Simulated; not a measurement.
# MoSe: magnetic order and moments

The task, for MoSe: see how the held total moment moves the results.

Computed with an electronic-structure code (DFT PBEsol, scalar-relativistic, plane waves, PAW, unless a step's input says otherwise).

1 further run of the same task is left out (set aside as unsound or not needed). Runs told in other sessions of the task aren't counted.

**1. The starting structure**

It takes space group Fm-3m (No. 225, cubic). The conventional cell has a = 5.150 Å, b = 5.150 Å, c = 5.150 Å, α = 90.00°, β = 90.00°, γ = 90.00°. Around Mo (site symmetry m-3m) lie 6 Se at 2.57 Å. Around Se (site symmetry m-3m) lie 6 Mo at 2.57 Å.

As a file:

```cif
data_structure
_symmetry_space_group_name_H-M 'P 1'
_symmetry_Int_Tables_number 1
_cell_length_a 3.6414
_cell_length_b 3.6414
_cell_length_c 3.6414
_cell_angle_alpha 60.000
_cell_angle_beta 60.000
_cell_angle_gamma 60.000
_cell_volume 34.14
loop_
_atom_site_label
_atom_site_type_symbol
_atom_site_fract_x
_atom_site_fract_y
_atom_site_fract_z
_atom_site_occupancy
Mo1 Mo 0.00000 0.00000 0.00000 1
Se1 Se 0.50000 0.50000 0.50000 1
```

This cell was relaxed beforehand with the same method: volume 17.07 Å³/atom, gap on the mesh none (metal).

The structure is invented: a known structure type filled with these elements, not a reported compound.

**2. Held total moment set to 0 μB**

Input file input.yaml:

```yaml
crystal:
  lattice:
    - [0.0, 2.5748516652, 2.5748516652]
    - [2.5748516652, 0.0, 2.5748516652]
    - [2.5748516652, 2.5748516652, 0.0]
  atoms:
    - { symbol: Mo, position: [0.0, 0.0, 0.0] }
    - { symbol: Se, position: [0.5, 0.5, 0.5] }
basis:
  ecutwfc: 420
kpoints:
  mp_grid: { grid: [14, 14, 14] }
hamiltonian:
  xc: pbesol
scf:
  occupations: { method: gaussian, width: 0.1 }
  lower_state_search: "off"
output:
  forces: true
  stress: true
  eigenvalues: true
magnetization:
  spin_polarized: true
  initial_magnetization: 0.0
  spin_locking: { lock_magnetization: hard }
```

Command:

```console
> dft run input.yaml --threads 1 --pin off --max-ram 2560MiB --backend cpu --events-out ev --progress --plain --runs-dir out
```

The log of the run, shortened:

```text
Warning: output.stress: scf.convergence.dr2_threshold = 1e-7 eV (the SCF's general default) is looser than the 2e-10 eV advised for a printed stress (1e-10 eV for each atom of the cell: 2). What an SCF threshold leaves in a stress goes as its square root, and in the free energy as the [...]
Warning: RAYON_NUM_THREADS=1 ignored (pool sized by the plan → 1); use --threads N
[...]
Pseudopotentials: kind: paw
Pseudopotential: Mo, paw, valence charge 14, recommended cutoff 420 eV (normal), Mo.paw
Pseudopotential: Se, paw, valence charge 16, recommended cutoff 420 eV (normal), Se.paw
Functional definition: PBEsol
[...]
Crystal: 2 atoms, lattice volume = 34.142 Å³
Basis set: ecut = 420 eV, 645 PW (Γ), exchange–correlation on 50×50×50 points (8 copies of the dense FFT grid, shifted against one another)
Bands: 19, of which v1, the nominal top of the filled ones, is band 15 counted from 1 (14 counted from 0)
Symmetry: 48 space group operations
Space group: Fm-3m (ITA 225), of the structure as read, at distance tolerance 3.2e-5 Å
k-points: 104 of 2744
[...]
SCF iter   1: F=—  HF=-10320.786290 eV  |F-HF|=—  |Δ(HF+E_count)|=         —  Δρ=1.85e-2 (↑1.85e-2 ↓1.85e-2)  dr2=4.17e-1  dr2_m=0.00e0  M=0.000 μB ∫|m|=0.000 μB  β_m=0.30  ethr=1.39e-3  ⟨swp⟩=1.0  Hψ=11681  notcnv=0
[...]
spin=Collinear: Kerker preconditioning applied to the charge; magnetization (m = ρ↑ − ρ↓) channel mixes plain (no charge-response kernel on spin).
[...]
SCF iter   8: F=-10320.647062 eV  HF=-10320.647062 eV  |F-HF|=9.50e-10  |Δ(HF+E_count)|=   1.02e-8  Δρ=1.56e-6 (↑1.56e-6 ↓1.56e-6)  dr2=2.13e-9  dr2_m=0.00e0  M=0.000 μB ∫|m|=0.000 μB  ethr=3.33e-10  ⟨swp⟩=3.1  Hψ=5545  notcnv=0
[...]
SCF converged after 8 iterations
Stability checked in part: among states of this total moment the steps that led to this state did not find it unstable. No probe was made; neither looks for a lower state of another moment (fixed_total_moment; see scf.lower_state_search)
Magnetization: 0.0000 μB (15.0000 up, 15.0000 down)
Absolute magnetization: 0.0000 μB (∫|ρ↑−ρ↓|)
Spin contamination: 0.0000 ħ² per cell (⟨S²⟩ above its minimum at these occupations)
Per-site moments (μB) at R_I (Å): [(0.0, 1.0621263118950002), (0.0, 1.0621263118950002)]
Free energy (F): -10320.647062 eV
[...]
E sigma→0 (E₀):  -10320.640337 eV
Entropy (-TS):   -0.013449 eV (-6.725 meV/atom)
Fermi energy:    17.309447 (↑ 17.309447, ↓ 17.309447) eV
[...]
--- Forces (eV/Å), atoms counted from 1 ---
  atom   1  Mo    -0.00000000     0.00000000    -0.00000000
  atom   2  Se     0.00000000     0.00000000    -0.00000000
[...]
--- Stress (GPa, compression-positive) ---
       -0.003469      -0.000000       0.000000
       -0.000000      -0.003469       0.000000
        0.000000      -0.000000      -0.003469
  P = ⅓ Tr σ = -0.0035 GPa (-0.035 kbar)
--- Band table (eV; the first three rows and the last of 208) ---
  k-point 0 ↑: bands = ["-43.8522", "-31.9931", "-31.9931", "-31.9772", "-31.9772", "-31.9772", "-17.9895", "-17.9895", "-17.9895", "1.0635", "15.0258", "15.0258", "15.0258", "15.2014", "15.2014", "15.2014", "15.6288", "15.6288", "20.2736"]
[...]
```

Run time: 7.3 s. Hardware: 1 thread of Intel Xeon at 2.50GHz (Skylake/Cascade Lake), shared host; peak memory 0.4 GiB.

This run gives -5160.3202 eV/atom at zero smearing, pressure 0.00 GPa and no gap on the mesh. The log warns that no starting moments were given.

**3. Held total moment set to 0.38 μB**

Changes to input.yaml since step 2:

```diff
@@ -23,3 +23,3 @@
   spin_polarized: true
-  initial_magnetization: 0.0
+  initial_magnetization: 0.38
   spin_locking: { lock_magnetization: hard }
```

Command:

```console
> dft run input.yaml --threads 1 --pin off --max-ram 2560MiB --backend cpu --events-out ev --progress --plain --runs-dir out
```

The log of the run, shortened:

```text
Warning: output.stress: scf.convergence.dr2_threshold = 1e-7 eV (the SCF's general default) is looser than the 2e-10 eV advised for a printed stress (1e-10 eV for each atom of the cell: 2). What an SCF threshold leaves in a stress goes as its square root, and in the free energy as the [...]
Warning: RAYON_NUM_THREADS=1 ignored (pool sized by the plan → 1); use --threads N
[...]
[... 4 set-up lines as earlier in the session ...]
[...]
Crystal: 2 atoms, lattice volume = 34.142 Å³
Basis set: ecut = 420 eV, 645 PW (Γ), exchange–correlation on 50×50×50 points (8 copies of the dense FFT grid, shifted against one another)
Bands: 20, of which v1, the nominal top of the filled ones, is band 15 counted from 1 (14 counted from 0)
[... 2 set-up lines as earlier in the session ...]
[...]
SCF converged after 8 iterations
Stability checked in part: among states of this total moment the steps that led to this state did not find it unstable. No probe was made; neither looks for a lower state of another moment (fixed_total_moment; see scf.lower_state_search)
Magnetization: 0.3800 μB (15.1900 up, 14.8100 down)
Absolute magnetization: 0.3841 μB (∫|ρ↑−ρ↓|, with the PAW one-centre terms)
Spin contamination: 0.0012 ħ² per cell (⟨S²⟩ above its minimum at these occupations)
Per-site moments (μB) at R_I (Å): [(0.2961401170529417, 1.0621263118950002), (0.00271313275149865, 1.0621263118950002)]
Free energy (F): -10320.642784 eV
[...]
E sigma→0 (E₀):  -10320.635610 eV
Entropy (-TS):   -0.014347 eV (-7.174 meV/atom)
Fermi energy:    17.331406 (↑ 17.355004, ↓ 17.307808) eV
[...]
--- Forces (eV/Å), atoms counted from 1 ---
  atom   1  Mo    -0.00000000     0.00000000    -0.00000000
  atom   2  Se     0.00000000    -0.00000000    -0.00000000
[...]
--- Stress (GPa, compression-positive) ---
        0.267073      -0.000000       0.000000
        0.000000       0.267073       0.000000
       -0.000000       0.000000       0.267073
  P = ⅓ Tr σ = 0.2671 GPa (2.671 kbar)
--- Band table (eV; the first three rows and the last of 208) ---
[... band rows left out ...]
[...]
```

It took 13 s on 1 thread of Intel Xeon at 2.50GHz (Skylake/Cascade Lake), shared host; peak memory 0.42 GiB.

Read-out: -5160.3178 eV/atom at zero smearing, pressure 0.27 GPa and no gap on the mesh. Site moments in spheres: Mo +0.30 μB; cell moment 0.38 μB.

**4. Held total moment: 0.75 μB**

Changes to input.yaml since step 3:

```diff
@@ -23,3 +23,3 @@
   spin_polarized: true
-  initial_magnetization: 0.38
+  initial_magnetization: 0.75
   spin_locking: { lock_magnetization: hard }
```

Command:

```console
> dft run input.yaml --threads 1 --pin off --max-ram 2560MiB --backend cpu --events-out ev --progress --plain --runs-dir out
```

The log of the run, shortened:

```text
[...]
SCF converged after 8 iterations
Stability checked in part: among states of this total moment the steps that led to this state did not find it unstable. No probe was made; neither looks for a lower state of another moment (fixed_total_moment; see scf.lower_state_search)
Magnetization: 0.7500 μB (15.3750 up, 14.6250 down)
Absolute magnetization: 0.7515 μB (∫|ρ↑−ρ↓|, with the PAW one-centre terms)
Spin contamination: 0.0031 ħ² per cell (⟨S²⟩ above its minimum at these occupations)
Per-site moments (μB) at R_I (Å): [(0.5706079145927935, 1.0621263118950002), (0.013549833607946688, 1.0621263118950002)]
Free energy (F): -10320.629579 eV
[...]
E sigma→0 (E₀):  -10320.622246 eV
Entropy (-TS):   -0.014667 eV (-7.333 meV/atom)
Fermi energy:    17.352860 (↑ 17.398832, ↓ 17.306888) eV
[...]
--- Forces (eV/Å), atoms counted from 1 ---
  atom   1  Mo    -0.00000000     0.00000000    -0.00000000
  atom   2  Se     0.00000000    -0.00000000    -0.00000000
[...]
--- Stress (GPa, compression-positive) ---
        1.126317      -0.000000      -0.000000
       -0.000000       1.126317       0.000000
        0.000000       0.000000       1.126317
  P = ⅓ Tr σ = 1.1263 GPa (11.263 kbar)
--- Band table (eV; the first three rows and the last of 208) ---
  k-point 0 ↑: bands = ["-44.0697", "-31.9574", "-31.9574", "-31.9408", "-31.9408", "-31.9408", "-18.2260", "-18.2260", "-18.2260", "1.0504", "14.9802", "14.9802", "14.9802", "15.0201", "15.0201", "15.0201", "15.4525", "15.4525", "20.1966", "25.0926"]
[...]
```

Wall time 15 s (1 thread of Intel Xeon at 2.50GHz (Skylake/Cascade Lake), shared host); peak memory 0.42 GiB.

Read-out: -5160.3111 eV/atom at zero smearing, pressure 1.13 GPa and no gap on the mesh. Site moments in spheres: Mo +0.57 μB; cell moment 0.75 μB.

**5. Held total moment set to 1.12 μB**

Changes to input.yaml since step 4:

```diff
@@ -23,3 +23,3 @@
   spin_polarized: true
-  initial_magnetization: 0.75
+  initial_magnetization: 1.12
   spin_locking: { lock_magnetization: hard }
```

Command:

```console
> dft run input.yaml --threads 1 --pin off --max-ram 2560MiB --backend cpu --events-out ev --progress --plain --runs-dir out
```

The log of the run, shortened:

```text
[...]
SCF converged after 9 iterations
Stability checked in part: among states of this total moment the steps that led to this state did not find it unstable. No probe was made; neither looks for a lower state of another moment (fixed_total_moment; see scf.lower_state_search)
an eigenvalue changed by more than its tolerance at an iteration that met the thresholds in force, so the SCF went on 1 time: the last check found none over its tolerance
Magnetization: 1.1200 μB (15.5600 up, 14.4400 down)
Absolute magnetization: 1.1217 μB (∫|ρ↑−ρ↓|, with the PAW one-centre terms)
Spin contamination: 0.0051 ħ² per cell (⟨S²⟩ above its minimum at these occupations)
Per-site moments (μB) at R_I (Å): [(0.8443774624775144, 1.0621263118950002), (0.023137632080285755, 1.0621263118950002)]
Free energy (F): -10320.609194 eV
[...]
E sigma→0 (E₀):  -10320.600416 eV
Entropy (-TS):   -0.017555 eV (-8.778 meV/atom)
Fermi energy:    17.326693 (↑ 17.392921, ↓ 17.260465) eV
[...]
--- Forces (eV/Å), atoms counted from 1 ---
  atom   1  Mo    -0.00000000     0.00000000     0.00000000
  atom   2  Se     0.00000000    -0.00000000     0.00000000
[...]
--- Stress (GPa, compression-positive) ---
        2.434145       0.000000       0.000000
       -0.000000       2.434145       0.000000
        0.000000       0.000000       2.434145
  P = ⅓ Tr σ = 2.4341 GPa (24.341 kbar)
--- Band table (eV; the first three rows and the last of 208) ---
  k-point 0 ↑: bands = ["-44.1579", "-31.9398", "-31.9398", "-31.9227", "-31.9227", "-31.9227", "-18.3242", "-18.3242", "-18.3242", "1.0409", "14.8815", "14.8815", "14.8815", "15.0138", "15.0138", "15.0138", "15.3752", "15.3752", "20.1584", "25.0576"]
[...]
```

Run time: 17 s. Hardware: 1 thread of Intel Xeon at 2.50GHz (Skylake/Cascade Lake), shared host; peak memory 0.42 GiB.

Read-out: -5160.3002 eV/atom at zero smearing, pressure 2.43 GPa and no gap on the mesh. Site moments in spheres: Mo +0.84 μB; cell moment 1.12 μB.

(Continued in part 2 of 2.)
